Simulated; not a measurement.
# WO: magnetic order and moments

Aim, for WO: relax the cell, then find which magnetic order is lowest.

Computed with an electronic-structure code (DFT PBEsol, scalar-relativistic, plane waves, PAW, unless a step's input says otherwise).

## Step 1: The system as given

The structure is cubic, space group Pm-3m (No. 221). The conventional cell has a = 2.521 Å, b = 2.521 Å, c = 2.521 Å, α = 90.00°, β = 90.00°, γ = 90.00°. W (site symmetry m-3m) is surrounded by 8 O at 2.18 Å. O (site symmetry m-3m) is surrounded by 8 W at 2.18 Å.

Coordinates:

```
W O
1.0
     2.52111    0.00000    0.00000
     0.00000    2.52111    0.00000
     0.00000    0.00000    2.52111
W O
1 1
Cartesian
  0.0000 0.0000 0.0000
  1.2606 1.2606 1.2606
```

The structure is invented: a known structure type filled with these elements, not a reported compound.

## Step 2: A first look at the start

File input.yaml:

```yaml
crystal:
  lattice:
    - [2.5211083403, 0.0, 0.0]
    - [0.0, 2.5211083403, 0.0]
    - [0.0, 0.0, 2.5211083403]
  atoms:
    - { symbol: W, position: [0.0, 0.0, 0.0], spin: 1.0 }
    - { symbol: O, position: [0.5, 0.5, 0.5] }
basis:
  ecutwfc: 420
kpoints:
  mp_grid: { grid: [8, 8, 8] }
hamiltonian:
  xc: pbesol
scf:
  occupations: { method: gaussian, width: 0.1 }
  lower_state_search: "off"
output:
  forces: true
  stress: true
  eigenvalues: true
  populations: true
magnetization:
  spin_polarized: true
```

Run with:

```console
$ dft run input.yaml --threads 1 --pin off --max-ram 2560MiB --backend cpu --events-out ev --progress --plain --runs-dir out
```

Log (excerpt; [...] marks lines left out):

```text
Warning: RAYON_NUM_THREADS=1 ignored (pool sized by the plan → 1); use --threads N
[...]
Pseudopotentials: kind: paw
Pseudopotential: W, paw, valence charge 14, recommended cutoff 420 eV (normal), W.paw
Pseudopotential: O, paw, valence charge 6, recommended cutoff 420 eV (normal), O.paw
Functional definition: PBEsol
[...]
Crystal: 2 atoms, lattice volume = 16.024 Å³
Basis set: ecut = 420 eV, 305 PW (Γ), exchange–correlation on 36×36×36 points (8 copies of the dense FFT grid, shifted against one another)
Bands: 15, of which v1, the nominal top of the filled ones, is band 10 counted from 1 (9 counted from 0)
Symmetry: 48 space group operations
Space group: Pm-3m (ITA 221), of the structure as read, at distance tolerance 2.5e-5 Å
Magnetic group: BNS 221.92 (UNI 1594), of the structure as read, at distance tolerance 2.5e-5 Å
k-points: 35 of 512
[...]
Starting moments: Σ|m| = 1 μB on 1 of 2 sites
[...]
SCF iter   1: F=—  HF=-10812.486542 eV  |F-HF|=—  |Δ(HF+E_count)|=         —  Δρ=7.47e-2 (↑4.67e-2 ↓7.47e-2)  dr2=1.37e0  dr2_m=2.29e-1  M=0.359 μB ∫|m|=0.359 μB  β_m=0.30  ethr=3.10e-3  ⟨swp⟩=5.0  Hψ=4799  notcnv=0
[...]
spin-set hold released at iteration 7 (site moments contracting): the magnetisation degrees of freedom join the quasi-Newton model from the next iteration; the mixer history was flushed
[...]
SCF iter  17: F=-10812.257978 eV  HF=-10812.257978 eV  |F-HF|=1.82e-12  |Δ(HF+E_count)|=  9.82e-11  Δρ=9.80e-8 (↑9.11e-8 ↓9.80e-8)  dr2=3.29e-13  dr2_m=1.22e-12  M=0.000 μB ∫|m|=0.000 μB  ethr=1.00e-12  ⟨swp⟩=1.0  Hψ=2965  notcnv=0
WARN: the starting moments were not kept: the SCF closed with an absolute magnetisation of 9.5e-6 μB, where they sum to 1 μB in size (1 site). That is at most 0.1 of that sum. Measured as dr2_m measures the in/out step, that magnetisation stands 2.2e-11 eV from none, at or under the [...]
SCF converged after 17 iterations
Magnetization: 0.0000 μB (10.0000 up, 10.0000 down)
Absolute magnetization: 0.0000 μB (∫|ρ↑−ρ↓|, with the PAW one-centre terms)
Spin contamination: 0.0000 ħ² per cell (⟨S²⟩ above its minimum at these occupations)
Per-site moments (μB) at R_I (Å): [(5.077178734971075e-6, 0.9006293457119573), (1.1830698819560673e-6, 0.9006293457119573)]
Free energy (F): -10812.257978 eV
[...]
E sigma→0 (E₀):  -10812.251522 eV
Entropy (-TS):   -0.012912 eV (-6.456 meV/atom)
Fermi energy:    29.726726 eV
[...]
--- Forces (eV/Å), atoms counted from 1 ---
  atom   1  W     -0.00000000     0.00000000     0.00000000
  atom   2  O      0.00000000     0.00000000     0.00000000
[...]
--- Stress (GPa, compression-positive) ---
      149.079468       0.000000      -0.000000
        0.000000     149.079468       0.000000
        0.000000      -0.000000     149.079468
  P = ⅓ Tr σ = 149.0795 GPa (1490.795 kbar)
--- Band table (eV; the first three rows and the last of 70) ---
  k-point 0 ↑: bands = ["-45.4963", "-9.1372", "-9.1372", "-9.1372", "3.7692", "21.9837", "21.9837", "22.2611", "22.2611", "22.2611", "29.6052", "32.9522", "32.9522", "32.9522", "48.4700"]
[...]
--- Löwdin populations: 2 sites ---
  site symbol       q [e]    m [muB]
     0      W     13.3941     0.0000
     1      O      6.5155     0.0000
  spilling = 0.004521 (of n_electrons = 20.000000)
```

It took 3 s on 1 thread of Arm Neoverse V1, shared host; peak memory 0.26 GiB.

Site by site:

```
atom  Löwdin electrons
  W1             13.39
  O2              6.52
```

Read-out: pressure 149.1 GPa, largest force 0.00 eV/Å, gap on this mesh none (metal). With stress or forces this large, a rough relaxation on a coarse mesh goes ahead of the careful one.

## Step 3: Rough relaxation on the coarse mesh

File input.yaml:

```yaml
crystal:
  lattice:
    - [2.5211083403, 0.0, 0.0]
    - [0.0, 2.5211083403, 0.0]
    - [0.0, 0.0, 2.5211083403]
  atoms:
    - { symbol: W, position: [0.0, 0.0, 0.0] }
    - { symbol: O, position: [0.5, 0.5, 0.5] }
basis:
  ecutwfc: 420
kpoints:
  mp_grid: { grid: [8, 8, 8] }
hamiltonian:
  xc: pbesol
scf:
  occupations: { method: gaussian, width: 0.1 }
output:
  forces: true
  stress: true
  eigenvalues: true
relax:
  adjacent_minimum: "off"
  f_tol: 0.05
  max_steps: 80
  cell: { stress_tol: 0.5 }
```

Run with:

```console
$ dft run input.yaml --threads 1 --pin off --max-ram 2560MiB --backend cpu --events-out ev --progress --plain --runs-dir out
```

Log:

```text
Warning: RAYON_NUM_THREADS=1 ignored (pool sized by the plan → 1); use --threads N
Engine: dft, aarch64-unknown-linux-gnu
[... 4 set-up lines as earlier in the session ...]
  exchange = pbesol_x
  correlation = pbesol_c
Crystal: 2 atoms, lattice volume = 16.024 Å³
Basis set: ecut = 420 eV, 305 PW (Γ), exchange–correlation on 36×36×36 points (8 copies of the dense FFT grid, shifted against one another)
Bands: 14, of which v1, the nominal top of the filled ones, is band 10 counted from 1 (9 counted from 0)
[... 2 set-up lines as earlier in the session ...]
k-points: 35 of 512
Non-local potential: W, projectors of the file, l = 0: 3, l = 1: 2, l = 2: 2, l = 3: 1
Non-local potential: O, projectors of the file, l = 0: 2, l = 1: 2, l = 2: 1
PAW form: soft (Blöchl's): semilocal exchange-correlation on the pseudo side does not see the compensation charge
PAW frozen core: W, regenerated for the run's functional, and the local potential with it (the file was generated under x = pbe(κ = 0.804, μ = 0.2195149727645171), c = pbe(β = 0.06672455060314922))
PAW frozen core: O, regenerated for the run's functional, and the local potential with it (the file was generated under x = pbe(κ = 0.804, μ = 0.2195149727645171), c = pbe(β = 0.06672455060314922))
PAW one-centre angular grid: W, 590 points (default); XC on 64 Gauss nodes
PAW one-centre angular grid: O, 110 points (default); XC on 64 Gauss nodes
Initial density: superposition of atomic densities (neutral atoms: chi_scale 0, normalization atom), corrected by the library's trained network
Initial wavefunctions: pseudopotential atomic-orbital guess
Functional: x = pbesol(κ = 0.804, μ = 0.12345679012345678), c = pbesol(β = 0.046)
SCF iter   1: F=—  HF=-10812.349179 eV  |F-HF|=—  |Δ(HF+E_count)|=         —  Δρ=6.35e-2  dr2=3.62e-1  ethr=1.77e-3  ⟨swp⟩=5.1  Hψ=2410  notcnv=0
preconditioner: auto → none  [metal: Δε(μ)=0.088 eV  Ē_g=13.663 eV  σ=0.100 eV  W_gap=0.40  n_scr=6 (ndim 8)  ℏωp=32.1 eV  f_vac=0.000  D(μ)=2.00/eV (n_scr^D=26)  sad-step TF]
SCF iter   2: F=—  HF=-10812.286633 eV  |F-HF|=—  |Δ(HF+E_count)|=   6.25e-2  Δρ=3.46e-2  dr2=1.19e-1  ethr=1.77e-3  ⟨swp⟩=1.9  Hψ=866  notcnv=0  defer=4
SCF iter   3: F=—  HF=-10812.258216 eV  |F-HF|=—  |Δ(HF+E_count)|=   2.84e-2  Δρ=2.46e-3  dr2=4.02e-4  ethr=5.96e-4  ⟨swp⟩=2.1  Hψ=751  notcnv=0  defer=6
SCF iter   4: F=—  HF=-10812.258045 eV  |F-HF|=—  |Δ(HF+E_count)|=   1.71e-4  Δρ=4.69e-4  dr2=2.79e-5  ethr=2.01e-6  ⟨swp⟩=2.4  Hψ=947  notcnv=0  defer=7
SCF iter   5: F=—  HF=-10812.257978 eV  |F-HF|=—  |Δ(HF+E_count)|=   6.64e-5  Δρ=5.27e-5  dr2=1.17e-7  ethr=1.39e-7  ⟨swp⟩=2.1  Hψ=795  notcnv=0  defer=7
SCF iter   6: F=-10812.257978 eV  HF=-10812.257978 eV  |F-HF|=5.23e-9  |Δ(HF+E_count)|=   6.79e-9  Δρ=7.21e-6  dr2=5.91e-9  ethr=5.00e-10  ⟨swp⟩=6.2  Hψ=2234  notcnv=0
SCF 1 converged in 6 iterations: F = -10812.257978 eV  dr2 = 5.91e-9
relax step   1: F+E_penalty+E_count = -10812.25797809 eV  Δ(F+E_penalty+E_count) = +0.000e0 eV  max|allowed force component| = 2.919e-29 eV/Å  Δτ_max = 0.0000 Å  P = +149.079 GPa  Ω = 16.024 Å³  (6 SCF iters, dr2 threshold 1.00e-7 eV, accepted)
Crystal: 2 atoms, lattice volume = 18.484 Å³
Basis set: ecut = 420 eV, 365 PW (Γ), exchange–correlation on 36×36×36 points (8 copies of the dense FFT grid, shifted against one another)
Initial density: handed on by an earlier stage of this run
Initial wavefunctions: those handed on with the density
iter 1 solved again at ethr=4.17e-4 eV; its pass at ethr=3.10e-3 eV (dr2=8.35e-2 eV) is discarded
SCF iter   1: F=—  HF=-10813.750754 eV  |F-HF|=—  |Δ(HF+E_count)|=         —  Δρ=1.85e-2  dr2=8.28e-2  ethr=4.17e-4  ⟨swp⟩=1.0  Hψ=3040  notcnv=0
preconditioner: auto → none  [metal: Δε(μ)=0.083 eV  Ē_g=12.168 eV  σ=0.100 eV  W_gap=0.43  n_scr=6 (ndim 8)  ℏωp=29.9 eV  f_vac=0.000  D(μ)=2.15/eV (n_scr^D=26)]
SCF iter   2: F=—  HF=-10813.730824 eV  |F-HF|=—  |Δ(HF+E_count)|=   1.99e-2  Δρ=8.05e-3  dr2=1.36e-2  ethr=4.14e-4  ⟨swp⟩=2.4  Hψ=688  notcnv=0
SCF iter   3: F=—  HF=-10813.727599 eV  |F-HF|=—  |Δ(HF+E_count)|=   3.23e-3  Δρ=8.91e-4  dr2=1.03e-4  ethr=6.82e-5  ⟨swp⟩=1.7  Hψ=556  notcnv=0
SCF iter   4: F=—  HF=-10813.727518 eV  |F-HF|=—  |Δ(HF+E_count)|=   8.13e-5  Δρ=8.81e-5  dr2=3.54e-7  ethr=5.17e-7  ⟨swp⟩=2.4  Hψ=844  notcnv=0
iter 5 did not close the SCF: its close was put off for the readings that it lacked (scf_convergence_deferred on its scf_iter line)
SCF iter   5: F=-10813.727518 eV  HF=-10813.727518 eV  |F-HF|=5.56e-9  |Δ(HF+E_count)|=   2.43e-7  Δρ=2.55e-5  dr2=3.02e-8  ethr=1.77e-9  ⟨swp⟩=2.1  Hψ=755  notcnv=0
SCF iter   6: F=-10813.727518 eV  HF=-10813.727518 eV  |F-HF|=8.37e-11  |Δ(HF+E_count)|=   1.12e-8  Δρ=2.31e-6  dr2=4.40e-10  ethr=1.51e-10  ⟨swp⟩=2.3  Hψ=1624  notcnv=0
SCF 2 converged in 6 iterations: F = -10813.727518 eV  dr2 = 4.40e-10
relax step   2: F+E_penalty+E_count = -10813.72751844 eV  Δ(F+E_penalty+E_count) = -1.470e0 eV  max|allowed force component| = 2.564e-30 eV/Å  Δτ_max = 0.0000 Å  P = +55.936 GPa  Ω = 18.484 Å³  energy of the carried Pulay correction = -1.231e-2 eV  (6 SCF iters, dr2 threshold 2.00e-7 eV, accepted)
Crystal: 2 atoms, lattice volume = 20.355 Å³
Basis set: ecut = 420 eV, 389 PW (Γ), exchange–correlation on 36×36×36 points (8 copies of the dense FFT grid, shifted against one another)
iter 1 solved again at ethr=1.86e-4 eV; its pass at ethr=3.10e-3 eV (dr2=3.73e-2 eV) is discarded
SCF iter   1: F=—  HF=-10814.122392 eV  |F-HF|=—  |Δ(HF+E_count)|=         —  Δρ=1.12e-2  dr2=3.71e-2  ethr=1.86e-4  ⟨swp⟩=1.0  Hψ=3216  notcnv=0
preconditioner: auto → none  [metal: Δε(μ)=0.061 eV  Ē_g=11.100 eV  σ=0.100 eV  W_gap=0.31  n_scr=6 (ndim 8)  ℏωp=28.5 eV  f_vac=0.000  D(μ)=2.19/eV (n_scr^D=26)]
SCF iter   2: F=—  HF=-10814.113397 eV  |F-HF|=—  |Δ(HF+E_count)|=   8.99e-3  Δρ=4.89e-3  dr2=6.19e-3  ethr=1.86e-4  ⟨swp⟩=2.0  Hψ=592  notcnv=0
SCF iter   3: F=—  HF=-10814.111884 eV  |F-HF|=—  |Δ(HF+E_count)|=   1.51e-3  Δρ=5.73e-4  dr2=6.34e-5  ethr=3.09e-5  ⟨swp⟩=1.7  Hψ=535  notcnv=0
SCF iter   4: F=—  HF=-10814.111869 eV  |F-HF|=—  |Δ(HF+E_count)|=   1.55e-5  Δρ=5.66e-5  dr2=1.92e-7  ethr=3.17e-7  ⟨swp⟩=2.3  Hψ=670  notcnv=0
iter 5 did not close the SCF: its close was put off for the readings that it lacked (scf_convergence_deferred on its scf_iter line)
SCF iter   5: F=-10814.111869 eV  HF=-10814.111869 eV  |F-HF|=2.26e-9  |Δ(HF+E_count)|=   1.15e-7  Δρ=1.54e-5  dr2=1.36e-8  ethr=9.58e-10  ⟨swp⟩=2.2  Hψ=825  notcnv=0
SCF iter   6: F=-10814.111869 eV  HF=-10814.111869 eV  |F-HF|=3.64e-12  |Δ(HF+E_count)|=   5.70e-9  Δρ=6.25e-7  dr2=2.39e-11  ethr=6.78e-11  ⟨swp⟩=1.3  Hψ=1530  notcnv=0
the search or the solves at the SCF's close seem to have found levels that the self-consistency loop had missed (the run counts 1). By its estimate they hold under 1e-12 electrons; where the run keeps them, the occupations were computed again with them
SCF 3 converged in 6 iterations: F = -10814.111869 eV  dr2 = 2.39e-11
relax step   3: F+E_penalty+E_count = -10814.11186893 eV  Δ(F+E_penalty+E_count) = -3.844e-1 eV  max|allowed force component| = 5.128e-30 eV/Å  Δτ_max = 0.0000 Å  P = +14.125 GPa  Ω = 20.355 Å³  energy of the carried Pulay correction = -2.058e-2 eV  (6 SCF iters, dr2 threshold 2.00e-7 eV, accepted)
[... 12 lines left out ...]
relax step   4: F+E_penalty+E_count = -10814.14376751 eV  Δ(F+E_penalty+E_count) = -3.190e-2 eV  max|allowed force component| = 1.012e-29 eV/Å  Δτ_max = 0.0000 Å  P = +1.780 GPa  Ω = 21.075 Å³  energy of the carried Pulay correction = -2.354e-2 eV  (6 SCF iters, dr2 threshold 2.00e-7 eV, accepted)
[... 13 lines left out ...]
relax step   5: F+E_penalty+E_count = -10814.14397972 eV  Δ(F+E_penalty+E_count) = -2.122e-4 eV  max|allowed force component| = 1.841e-30 eV/Å  Δτ_max = 0.0000 Å  P = +0.149 GPa  Ω = 21.183 Å³  energy of the carried Pulay correction = -2.397e-2 eV  (6 SCF iters, dr2 threshold 2.00e-7 eV, accepted)
[... 11 lines left out ...]
relax step   6: F+E_penalty+E_count = -10814.23490010 eV  Δ(F+E_penalty+E_count) = -9.092e-2 eV  max|allowed force component| = 2.827e-30 eV/Å  Δτ_max = 0.0000 Å  P = +5.195 GPa  Ω = 21.183 Å³  stress off target by 5.19e0 GPa  SCF on the basis re-selected at this cell (its energy is not comparable with the rows above)  (6 SCF iters)
[... 12 lines left out ...]
relax step   7: F+E_penalty+E_count = -10814.24008431 eV  Δ(F+E_penalty+E_count) = -5.184e-3 eV  max|allowed force component| = 1.019e-30 eV/Å  Δτ_max = 0.0000 Å  P = +0.712 GPa  Ω = 21.545 Å³  energy of the carried Pulay correction = -1.359e-3 eV  (6 SCF iters, dr2 threshold 2.00e-7 eV, accepted)
[... 13 lines left out ...]
relax step   8: F+E_penalty+E_count = -10814.23994028 eV  Δ(F+E_penalty+E_count) = +1.440e-4 eV  max|allowed force component| = 6.245e-31 eV/Å  Δτ_max = 0.0000 Å  P = -0.074 GPa  Ω = 21.614 Å³  energy of the carried Pulay correction = -1.640e-3 eV  (6 SCF iters, dr2 threshold 2.00e-7 eV, accepted)
iter 1 solved again at ethr=2.32e-8 eV; its pass at ethr=3.10e-3 eV (dr2=4.63e-6 eV) is discarded
SCF iter   1: F=—  HF=-10814.241805 eV  |F-HF|=—  |Δ(HF+E_count)|=         —  Δρ=3.59e-4  dr2=1.67e-6  ethr=2.32e-8  ⟨swp⟩=2.7  Hψ=3728  notcnv=0
preconditioner: auto → none  [metal: Δε(μ)=0.017 eV  Ē_g=10.384 eV  σ=0.100 eV  W_gap=0.09  n_scr=6 (ndim 8)  ℏωp=27.7 eV  f_vac=0.000  D(μ)=3.10/eV (n_scr^D=56)]
SCF iter   2: F=—  HF=-10814.241783 eV  |F-HF|=—  |Δ(HF+E_count)|=   2.20e-5  Δρ=1.74e-4  dr2=2.75e-7  ethr=8.36e-9  ⟨swp⟩=2.1  Hψ=583  notcnv=0
SCF iter   3: F=—  HF=-10814.241787 eV  |F-HF|=—  |Δ(HF+E_count)|=   3.74e-6  Δρ=2.18e-5  dr2=4.68e-9  ethr=1.38e-9  ⟨swp⟩=2.3  Hψ=606  notcnv=0
iter 4 did not close the SCF: its close was put off for the readings that it lacked (scf_convergence_deferred on its scf_iter line)
SCF iter   4: F=-10814.241787 eV  HF=-10814.241787 eV  |F-HF|=1.64e-11  |Δ(HF+E_count)|=   6.16e-8  Δρ=7.56e-7  dr2=3.91e-11  ethr=2.34e-11  ⟨swp⟩=2.4  Hψ=735  notcnv=0
iter 5 did not close the SCF: its close was put off for the readings that it lacked (scf_convergence_deferred on its scf_iter line)
SCF iter   5: F=-10814.241787 eV  HF=-10814.241787 eV  |F-HF|=0.00e0  |Δ(HF+E_count)|=  2.91e-11  Δρ=1.64e-7  dr2=1.99e-12  ethr=1.00e-12  ⟨swp⟩=1.4  Hψ=578  notcnv=0
SCF iter   6: F=-10814.241787 eV  HF=-10814.241787 eV  |F-HF|=5.46e-12  |Δ(HF+E_count)|=  1.82e-12  Δρ=7.89e-9  dr2=8.01e-15  ethr=1.00e-12  ⟨swp⟩=1.2  Hψ=1128  notcnv=0
SCF 9 converged in 6 iterations: F = -10814.241787 eV  dr2 = 8.01e-15
relax step   9: F+E_penalty+E_count = -10814.24178726 eV  Δ(F+E_penalty+E_count) = -1.847e-3 eV  max|allowed force component| = 1.249e-30 eV/Å  Δτ_max = 0.0000 Å  P = -0.058 GPa  Ω = 21.614 Å³  stress off target by 5.78e-2 GPa  SCF on the basis re-selected at this cell (its energy is not comparable with the rows above)  (6 SCF iters)
basis re-selected at this cell: Δ(F+E_penalty+E_count) = -1.847e-3 eV, ΔP = +0.016 GPa vs the last step (what re-selecting the basis moved, of the pressure what is left beyond the Pulay correction that the steps carried, after the strain that the cell walked since its last selection, with what the two solves' SCF thresholds leave and, on support functions, any second-order correction that the steps lacked; it is no measure of the basis error at this ecutwfc). This SCF's stress stands 5.78e-2 GPa from its target on what of the cell is left free (relax.cell.stress_tol is 5.00e-1 GPa) and its largest allowed force component is 1.25e-30 eV/Å (relax.f_tol is 5.00e-2 eV/Å): within both
SCF converged after 6 iterations
Free energy (F): -10814.241787 eV
Harris-Foulkes:  -10814.241787 eV  (|F-HF|=5.46e-12)
Internal energy: -10814.226261 eV  (E = F + TS)
E sigma→0 (E₀):  -10814.234024 eV
Entropy (-TS):   -0.015526 eV (-7.763 meV/atom)
Fermi energy:    20.924045 eV
--- Per-component energies (eV) ---
  E_band       = -62.206804
  E_kinetic    = 626.038647
  E_local      = -790.164370  (includes V_loc(G=0)·N_el)
  E_nonlocal   = 53.574014
  E_hartree    = 271.202044
  E_xc         = -337.628727
  E_vxc        = -331.677360  (∫ρ·V_xc dr)
  E_paw        = -8587.886437  (= ΣΔE_a)
  E_vpaw       = -162.383965  (= ΣTr[D̂ρ^β])
  E_aug_tail   = 0.002144  (compensation charges beyond the density's cutoff)
  E_ewald      = -2049.620655
  E_core_change = 0.257080  (= ΣΔE_core)
  E_smearing   = -0.015526  (= −TS)
  E_closure    = 0.000000  (closes the sum)
  Σ components = -10814.241787   (vs F -10814.241787, Δ=0.00e0)
--- Forces (eV/Å), atoms counted from 1 ---
  atom   1  W     -0.00000000    -0.00000000     0.00000000
  atom   2  O     -0.00000000    -0.00000000     0.00000000
  max |Σ_I F_I| component: 2.76e-30 eV/Å
--- Stress (GPa, compression-positive) ---
       -0.057755      -0.000000      -0.000000
       -0.000000      -0.057755      -0.000000
       -0.000000      -0.000000      -0.057755
  P = ⅓ Tr σ = -0.0578 GPa (-0.578 kbar)
--- Band table (eV; the first three rows and the last of 35) ---
  k-point 0: bands = ["-54.0963", "-18.0157", "-18.0157", "-18.0157", "-1.2610", "15.5275", "15.5275", "15.5275", "15.7909", "15.7909", "18.5362", "23.1757", "23.1757", "23.1757"]
  k-point 1: bands = ["-54.0890", "-18.1452", "-18.0044", "-18.0044", "-1.0851", "13.9740", "15.3727", "15.3727", "15.9179", "16.9261", "19.6407", "23.1523", "23.1523", "23.2359"]
  k-point 2: bands = ["-54.0713", "-18.4480", "-17.9770", "-17.9770", "-0.6429", "12.1127", "15.0015", "15.0015", "16.2453", "18.9051", "21.4980", "23.1496", "23.1496", "23.3849"]
  k-point 34: bands = ["-53.9491", "-18.6054", "-18.6054", "-18.6054", "0.8037", "11.1368", "11.1368", "11.1368", "23.4220", "23.4220", "23.4220", "25.8462", "25.8462", "27.7950"]
--- Relaxed structure (7 steps of the walk, 7 accepted, 2 SCFs on fresh bases) ---
  F+E_penalty+E_count = -10814.24178726 eV   max|allowed force component| = 1.249e-30 eV/Å   (the final SCF, on the basis selected at the relaxed cell)
  cell:  # Å, volume = 21.6137 Å³
    - [2.7855412560530617, -4.3654412072777355e-33, -7.783966858565079e-34]
    - [-1.0913603018194339e-33, 2.7855412560530617, 3.2098832406453932e-34]
    - [-4.574083617919684e-34, 2.5679065925163148e-34, 2.7855412560530617]
  atoms:
    - { symbol: W, position: [-2.291765784438322e-33, -1.0185625708614717e-34, -5.092812854307526e-35] }
    - { symbol: O, position: [0.5, 0.5, 0.5] }
```

Run time: 7.4 s. Hardware: 1 thread of Arm Neoverse V1, shared host; peak memory 0.28 GiB.

The steps of the relaxation:

```csv
step,E - E(step 1) (eV/cell),largest force component (eV/Å),pressure (GPa),volume (Å³)
1,0.0000,0.0000,149.08,16.02
2,-1.4695,0.0000,55.94,18.48
3,-1.8539,0.0000,14.12,20.35
4,-1.8858,0.0000,1.78,21.07
5,-1.8860,0.0000,0.15,21.18
6,-1.9769,0.0000,5.19,21.18
7,-1.9821,0.0000,0.71,21.54
8,-1.9820,0.0000,-0.07,21.61
9,-1.9838,0.0000,-0.06,21.61
```

Step 1 is the start. Steps 6, 9 each repeat the geometry before them on a plane-wave basis chosen anew, so the energy can jump there without any move.

|  | before | after | change |
| --- | --- | --- | --- |
| a (Å) | 2.521 | 2.786 | +10.5 % |
| b (Å) | 2.521 | 2.786 | +10.5 % |
| c (Å) | 2.521 | 2.786 | +10.5 % |
| volume (Å³/atom) | 8.01 | 10.81 | +34.9 % |
| shortest distance (Å) | 2.183 | 2.412 | +10.5 % |
| space group (0.01 Å) | Pm-3m | Pm-3m | same |

Forces and stress were held to the start's 48 operations: a distortion of lower symmetry was not tested.

(Part 1 of 2 ends here.)
